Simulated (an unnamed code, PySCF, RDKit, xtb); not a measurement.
# Isomers of C6H8OS, a sample narrowed down

A sample of isomers of C6H8OS is drawn. Aim: find which of them has the lowest free energy at 298.15 K, then its properties. The sample is small against all isomers, and the most stable one of this formula need not be in it.

Plan: many cheap relaxations first (GFN2-xTB), then density-functional screening, relaxation at PBE0-D3(BJ)/def2-SVP, vibrations (at GFN2-xTB) and a final energy. The numbers are computed, not measured.

**1. Candidates**

Isomers were taken from a list of plausible structures; this is a sample, not all of them. That gives 14 candidates.

```
label                      SMILES     spin
 c081             C=C(C)C(=C=S)OC  singlet
 c115                CCC(=O)C#CCS  singlet
 c169         CC(=S)[C@@H]1C=CCO1  singlet
 c263              O=C1CCC(=S)CC1  singlet
 c392         C=C1CC(=S)C[C@@H]1O  singlet
 c501                  CSCc1ccoc1  singlet
 c505                O=C1C=CSCCC1  singlet
 c517     C[C@@H]1C=CC(=O)[C@H]1S  singlet
 c535          CC#C/C=C/[S@](C)=O  singlet
 c670          C=C1CC[C@H](S)C1=O  singlet
 c822                  CC#CCSCC=O  singlet
 c947              CC(=S)C1=CCCO1  singlet
 c959  C#C[C@@H]1C[C@H](C)[S@]1=O  singlet
 c999        C#C/C=C(\C)[S@](C)=O  singlet
```

Candidates are built by distance geometry, with a force field where one applies, in up to four conformers (letters a to d).

**2. Search with GFN2-xTB**

All 27 starts are relaxed the same way. One of them, c959a (taken from a list of plausible isomers, embedded by distance geometry and MMFF94), in full:

Contents of start.xyz:

```xyz
16
c959a
C      1.769300     1.502566    -2.467267
C      1.023386     1.291005    -1.541704
C      0.165079     1.125295    -0.409423
C      0.811172     1.070160     0.941509
C     -0.097081    -0.022590     1.537888
C      0.514668    -0.992624     2.528629
O     -1.745879    -0.771594    -0.405314
S     -0.276625    -0.691973    -0.152484
H      2.467458     1.649507    -3.319628
H     -0.704654     1.789566    -0.422468
H      1.894194     0.793617     1.000529
H      0.818679     2.017599     1.505334
H     -1.061670     0.404030     1.914132
H      0.716186    -0.482651     3.470989
H     -0.212738    -1.812207     2.735108
H      1.395121    -1.379318     2.149749
```

The run is started by

```console
$ xtb start.xyz --gfn 2 --opt
```

What it wrote, shortened:

```text
* xtb version 6.7.1
[...]
          :  # basis functions                  46          :
[...]
          :  # electrons                        44          :
[...]
          :  Hamiltonian                  GFN2-xTB          :
[...]
          :  net charge                          0          :
          :  unpaired electrons                  0          :
[...]
   *** convergence criteria satisfied after 12 iterations ***
[...]
   *** GEOMETRY OPTIMIZATION CONVERGED AFTER 13 ITERATIONS ***
[...]
   *** convergence criteria satisfied after 3 iterations ***
[...]
         ::                     SUMMARY                     ::
         :::::::::::::::::::::::::::::::::::::::::::::::::::::
         :: total energy             -24.144609999664 Eh    ::
         :: gradient norm              0.000860094335 Eh/a0 ::
         :: HOMO-LUMO gap              4.141638968413 eV    ::
         ::.................................................::
         :: SCC energy               -24.494288292807 Eh    ::
         :: -> isotropic ES            0.037521914626 Eh    ::
         :: -> anisotropic ES          0.001170627300 Eh    ::
         :: -> anisotropic XC          0.015533824112 Eh    ::
         :: -> dispersion             -0.012457250365 Eh    ::
         :: repulsion energy           0.349678293143 Eh    ::
         :: add. restraining           0.000000000000 Eh    ::
         :: total charge              -0.000000000000 e     ::
         :::::::::::::::::::::::::::::::::::::::::::::::::::::
[...]
        22        2.0000           -0.3808107             -10.3624 (HOMO)
        23                         -0.2286083              -6.2207 (LUMO)
[...]
          | TOTAL ENERGY              -24.144609999664 Eh   |
          | GRADIENT NORM               0.000860094335 Eh/α |
          | HOMO-LUMO GAP               4.141638968413 eV   |
           -------------------------------------------------
[...]
```

**3. Distinct minima at GFN2-xTB**

27 of the 27 relaxations converged. 27 distinct structures remain, the lowest 22 here:

```
label  start                SMILES after     spin  energy (kcal/mol)
c263a  drawn              O=C1CCC(=S)CC1  singlet                0.0
c501a  drawn                  CSCc1ccoc1  singlet                1.3
c501b  drawn                  CSCc1ccoc1  singlet                1.6
c517a  drawn     C[C@@H]1C=CC(=O)[C@H]1S  singlet                7.0
c670b  drawn          C=C1CC[C@H](S)C1=O  singlet                7.6
c670a  drawn          C=C1CC[C@H](S)C1=O  singlet                7.8
c947a  drawn              CC(=S)C1=CCCO1  singlet                7.9
c517b  drawn     C[C@@H]1C=CC(=O)[C@H]1S  singlet                8.5
c947b  drawn              CC(=S)C1=CCCO1  singlet               10.9
c505a  drawn                O=C1C=CSCCC1  singlet               12.7
c392c  drawn         C=C1CC(=S)C[C@@H]1O  singlet               17.0
c392a  drawn         C=C1CC(=S)C[C@@H]1O  singlet               17.0
c392b  drawn         C=C1CC(=S)C[C@@H]1O  singlet               17.9
c169a  drawn         CC(=S)[C@@H]1C=CCO1  singlet               20.1
c169b  drawn         CC(=S)[C@@H]1C=CCO1  singlet               22.0
c115a  drawn                CCC(=O)C#CCS  singlet               40.5
c081a  drawn             C=C(C)C(=C=S)OC  singlet               43.1
c822a  drawn                  CC#CCSCC=O  singlet               47.1
c959a  drawn  C#C[C@@H]1C[C@H](C)[S@]1=O  singlet               47.2
c959b  drawn  C#C[C@@H]1C[C@H](C)[S@]1=O  singlet               47.8
c822d  drawn                  CC#CCSCC=O  singlet               49.1
c822b  drawn                  CC#CCSCC=O  singlet               49.5
```

**4. Screening with a density functional**

A choice of the minima (the low ones first, few conformers of a pattern, up to a cap) and the lowest that fell apart get a single point at r2SCAN-D4/def2-SVP on the tight-binding geometry, and one at HF/STO-3G for comparison. The lowest singlets are also tried as triplets at the same geometry (label ending in t). The first, c263a:

Contents of input.yaml:

```yaml
crystal:
  periodic: [false, false, false]
  atoms:
    - {symbol: C, position_ang: [0.540186, 0.827306, -0.137067]}
    - {symbol: C, position_ang: [1.032730, 1.924772, 0.778187]}
    - {symbol: C, position_ang: [-0.061853, 2.456211, 1.700639]}
    - {symbol: C, position_ang: [-0.671002, 1.377153, 2.532821]}
    - {symbol: C, position_ang: [-0.629363, 0.004769, 1.948378]}
    - {symbol: C, position_ang: [-0.616571, 0.029381, 0.421836]}
    - {symbol: O, position_ang: [1.025978, 0.606897, -1.215550]}
    - {symbol: S, position_ang: [-1.338644, 1.678627, 3.981444]}
    - {symbol: H, position_ang: [1.460684, 2.728204, 0.176952]}
    - {symbol: H, position_ang: [1.845015, 1.501167, 1.377037]}
    - {symbol: H, position_ang: [0.324004, 3.248048, 2.345637]}
    - {symbol: H, position_ang: [-0.858520, 2.903698, 1.095352]}
    - {symbol: H, position_ang: [0.282323, -0.485742, 2.309482]}
    - {symbol: H, position_ang: [-1.470473, -0.582880, 2.320820]}
    - {symbol: H, position_ang: [-1.535077, 0.497472, 0.053878]}
    - {symbol: H, position_ang: [-0.583850, -0.981908, 0.013801]}
basis:
  gaussian:
    orbitals: def2-SVP
hamiltonian:
  xc: {name: r2SCAN}
  dispersion: d4
scf:
  lower_state_search: off
```

The run is started by

```console
$ dft run input.yaml --threads 4 --pin off --max-ram 7830MiB --events-out events.jsonl --progress --plain --runs-dir runs
```

What it wrote, shortened:

```text
Warning: RAYON_NUM_THREADS=4 ignored (pool sized by the plan → 4); use --threads N
Functional definition: r2SCAN
  name "r2SCAN"
[...]
1760 factors; their error is unknown
[...]
mean field -19219.37564492 eV, -706.2990275900 hartree, gradient 3.9e-6 eV, S^2 0.000000; 0 other end points of the search recorded, 0 dependent functions left out
reference -19219.37565491 eV, -706.2990279574 hartree; 34, 34 occupied and 122, 122 virtual orbitals, 1760 factors
Total energy: -19219.49612971 eV, -706.3034553246 hartree
Checks for a lower state left out: stability, starts, cluster_reference, orbital_swaps, neighbouring_geometries, increment
```

Run time: 2.3 s. Hardware: 4 threads of Arm Neoverse V1, shared host; peak memory 0.22 GiB.

Relative energies in kcal/mol, each column from its lowest structure that stays in one piece:

```
 label                   SMILES     spin  GFN2-xTB  HF/STO-3G  r2SCAN-D4/def2-SVP
 c263a           O=C1CCC(=S)CC1  singlet       0.0        5.2                 0.0
 c517a  C[C@@H]1C=CC(=O)[C@H]1S  singlet       7.0        7.1                 4.6
 c670b       C=C1CC[C@H](S)C1=O  singlet       7.6        8.4                 5.0
 c505a             O=C1C=CSCCC1  singlet      12.7        8.7                 5.3
 c517b  C[C@@H]1C=CC(=O)[C@H]1S  singlet       8.5        7.6                 5.4
 c670a       C=C1CC[C@H](S)C1=O  singlet       7.8        7.5                 5.7
 c501a               CSCc1ccoc1  singlet       1.3        0.0                11.2
 c501b               CSCc1ccoc1  singlet       1.6        0.6                12.4
 c947a           CC(=S)C1=CCCO1  singlet       7.9       16.0                17.5
 c947b           CC(=S)C1=CCCO1  singlet      10.9       17.1                19.1
 c392c      C=C1CC(=S)C[C@@H]1O  singlet      17.0       31.2                23.0
 c392a      C=C1CC(=S)C[C@@H]1O  singlet      17.0       30.7                23.2
 c169a      CC(=S)[C@@H]1C=CCO1  singlet      20.1       28.4                26.4
 c169b      CC(=S)[C@@H]1C=CCO1  singlet      22.0       28.1                29.1
c263at           O=C1CCC(=S)CC1  triplet         –          –                45.6
c670bt       C=C1CC[C@H](S)C1=O  triplet         –          –                67.9
c517at  C[C@@H]1C=CC(=O)[C@H]1S  triplet         –          –                72.8
```

**5. Refinement at PBE0-D3(BJ)/def2-SVP**

6 candidates are relaxed at PBE0-D3(BJ)/def2-SVP (chosen among the lowest in one piece, one conformer a pattern). The first, c263a:

input.yaml, as its differences from that of step 4:

```diff
@@ -23,5 +23,7 @@
 hamiltonian:
-  xc: {name: r2SCAN}
-  dispersion: d4
+  xc: pbe0
+  dispersion: d3bj
 scf:
   lower_state_search: off
+relax:
+  f_tol: 0.006
```

The run is started by

```console
$ dft run input.yaml --threads 4 --pin off --max-ram 7830MiB --events-out events.jsonl --progress --plain --runs-dir runs
```

What it wrote:

```text
Warning: RAYON_NUM_THREADS=4 ignored (pool sized by the plan → 4); use --threads N
The last accepted step is kept in runs//last_step.txt (removed where the run ends without a failure and the disk answers)
Functional definition: PBE0
  name "PBE0"
  parameter a = 0.25
  parameter kappa = 0.804
  parameter beta = 0.06672455060314922
  exchange = (1 - a)*pbe_x(kappa = kappa, mu = beta*pi^2/3) + a*exact_x
  correlation = pbe_c(beta = beta)
these checks for a lower state are left out or cut short: stability, starts, cluster_reference, orbital_swaps, neighbouring_geometries, increment
1755 factors; integrals over basis functions are off by at most 2.8e-4 eV
mean field evaluation 1: about -19202.8286 eV, gradient 6.1e1 eV
mean field evaluation 2: about -19195.6307 eV, gradient 8.2e1 eV
mean field evaluation 4: about -19211.4164 eV, gradient 4.9e0 eV
mean field evaluation 8: about -19211.5306 eV, gradient 1.9e-1 eV
mean field evaluation 16: about -19211.5307 eV, gradient 1.6e-5 eV
mean field -19211.53073185 eV, -706.0107323521 hartree, gradient 5.6e-6 eV, S^2 0.000000; 0 other end points of the search recorded, 0 dependent functions left out
the calculation of the forces begins
reference -19211.53075871 eV, -706.0107333394 hartree; 34, 34 occupied and 122, 122 virtual orbitals, 1755 factors
relax step   1: F+E_penalty+E_count = -19211.94615023 eV  Δ(F+E_penalty+E_count) = +0.000e0 eV  max|allowed force component| = 5.395e-1 eV/Å  Δτ_max = 0.0000 Å  (16 SCF iters, accepted)
these checks for a lower state are left out or cut short: stability, starts, cluster_reference, orbital_swaps, neighbouring_geometries, increment
1755 factors; integrals over basis functions are off by at most 2.9e-4 eV
mean field -19211.56021982 eV, -706.0118160151 hartree, gradient 1.7e-6 eV, S^2 0.000000; 0 other end points of the search recorded, 0 dependent functions left out
the calculation of the forces begins
reference -19211.56024678 eV, -706.0118170058 hartree; 34, 34 occupied and 122, 122 virtual orbitals, 1755 factors
relax step   2: F+E_penalty+E_count = -19211.97360953 eV  Δ(F+E_penalty+E_count) = -2.746e-2 eV  max|allowed force component| = 2.245e-1 eV/Å  Δτ_max = 0.0232 Å  (23 SCF iters, accepted)
these checks for a lower state are left out or cut short: stability, starts, cluster_reference, orbital_swaps, neighbouring_geometries, increment
1755 factors; integrals over basis functions are off by at most 2.9e-4 eV
mean field evaluation 32: about -19211.5639 eV, gradient 2.7e-6 eV
mean field -19211.56385937 eV, -706.0119497662 hartree, gradient 2.7e-6 eV, S^2 0.000000; 0 other end points of the search recorded, 0 dependent functions left out
the calculation of the forces begins
reference -19211.56388636 eV, -706.0119507579 hartree; 34, 34 occupied and 122, 122 virtual orbitals, 1755 factors
relax step   3: F+E_penalty+E_count = -19211.97665095 eV  Δ(F+E_penalty+E_count) = -3.041e-3 eV  max|allowed force component| = 3.392e-2 eV/Å  Δτ_max = 0.0103 Å  (17 SCF iters, accepted)
[... 5 lines left out ...]
relax step   4: F+E_penalty+E_count = -19211.97673742 eV  Δ(F+E_penalty+E_count) = -8.647e-5 eV  max|allowed force component| = 1.874e-2 eV/Å  Δτ_max = 0.0023 Å  (16 SCF iters, accepted)
these checks for a lower state are left out or cut short: stability, starts, cluster_reference, orbital_swaps, neighbouring_geometries, increment
1755 factors; integrals over basis functions are off by at most 2.9e-4 eV
mean field -19211.56394582 eV, -706.0119529431 hartree, gradient 1.8e-6 eV, S^2 0.000000; 0 other end points of the search recorded, 0 dependent functions left out
the calculation of the forces begins
reference -19211.56397280 eV, -706.0119539347 hartree; 34, 34 occupied and 122, 122 virtual orbitals, 1755 factors
relax step   5: F+E_penalty+E_count = -19211.97676427 eV  Δ(F+E_penalty+E_count) = -2.685e-5 eV  max|allowed force component| = 5.493e-3 eV/Å  Δτ_max = 0.0027 Å  (15 SCF iters, accepted)
Total energy: -19211.97679125 eV, -706.0271247329 hartree
Atom 0 at     0.540649     0.827012    -0.136282 Å, force     0.001510     0.000999    -0.002976 eV/Å
Atom 1 at     1.038336     1.931954     0.774544 Å, force     0.000797     0.000299    -0.000374 eV/Å
Atom 2 at    -0.047264     2.457433     1.709643 Å, force     0.000127     0.001213     0.000456 eV/Å
Atom 3 at    -0.678914     1.381047     2.551938 Å, force    -0.001065     0.000679     0.002272 eV/Å
Atom 4 at    -0.647308     0.004445     1.943136 Å, force    -0.000564    -0.000923     0.000530 eV/Å
Atom 5 at    -0.618149     0.021403     0.417367 Å, force     0.001230    -0.001098    -0.001402 eV/Å
Atom 6 at     1.028035     0.606405    -1.216131 Å, force    -0.003036    -0.000163     0.005493 eV/Å
Atom 7 at    -1.342884     1.681817     4.004051 Å, force     0.001491    -0.000721    -0.002615 eV/Å
Atom 8 at     1.473933     2.725120     0.150779 Å, force     0.000211    -0.000259     0.000402 eV/Å
Atom 9 at     1.871360     1.509408     1.365877 Å, force    -0.000350     0.000479    -0.000405 eV/Å
Atom 10 at     0.315244     3.266584     2.358257 Å, force    -0.000135     0.000040    -0.001034 eV/Å
Atom 11 at    -0.861904     2.902575     1.106352 Å, force     0.000342    -0.000276     0.000228 eV/Å
Atom 12 at     0.272973    -0.483581     2.318282 Å, force    -0.000777    -0.000367    -0.000210 eV/Å
Atom 13 at    -1.480380    -0.592196     2.339071 Å, force     0.000515    -0.000105    -0.000699 eV/Å
Atom 14 at    -1.544429     0.483095     0.028840 Å, force     0.000125    -0.000361     0.000214 eV/Å
Atom 15 at    -0.573732    -0.989346    -0.012077 Å, force    -0.000419     0.000565     0.000119 eV/Å
Dipole moment:    -0.006241     0.002872     0.019869 e Å
Checks for a lower state left out: stability, starts, cluster_reference, orbital_swaps, neighbouring_geometries, increment
```

Run time: 14 s. Hardware: 4 threads of Arm Neoverse V1, shared host; peak memory 0.44 GiB.

Energy change by step (eV): 0.0000, -0.0275, -0.0305, -0.0306, -0.0306.

After the run. Bond lengths: C1–C2 1.516 Å, C2–C3 1.526 Å, C3–C4 1.506 Å, C4–C5 1.506 Å, C1–C6 1.516 Å, C5–C6 1.526 Å, C1–O7 1.205 Å, C4–S8 1.625 Å, C2–H9 1.099 Å, C2–H10 1.106 Å, C3–H11 1.099 Å, C3–H12 1.107 Å, C5–H13 1.107 Å, C5–H14 1.099 Å, C6–H15 1.105 Å, C6–H16 1.099 Å. Some angles: C1–C2–C3 112.7°, C2–C1–C6 114.8°, C2–C1–O7 122.6°, C6–C1–O7 122.6°, C2–C3–C4 113.3°, C3–C4–C5 114.7°, C3–C4–S8 122.6°, C5–C4–S8 122.6°, C4–C5–C6 113.2°, C1–C6–C5 112.7°.

(Continued in part 2 of 3.)
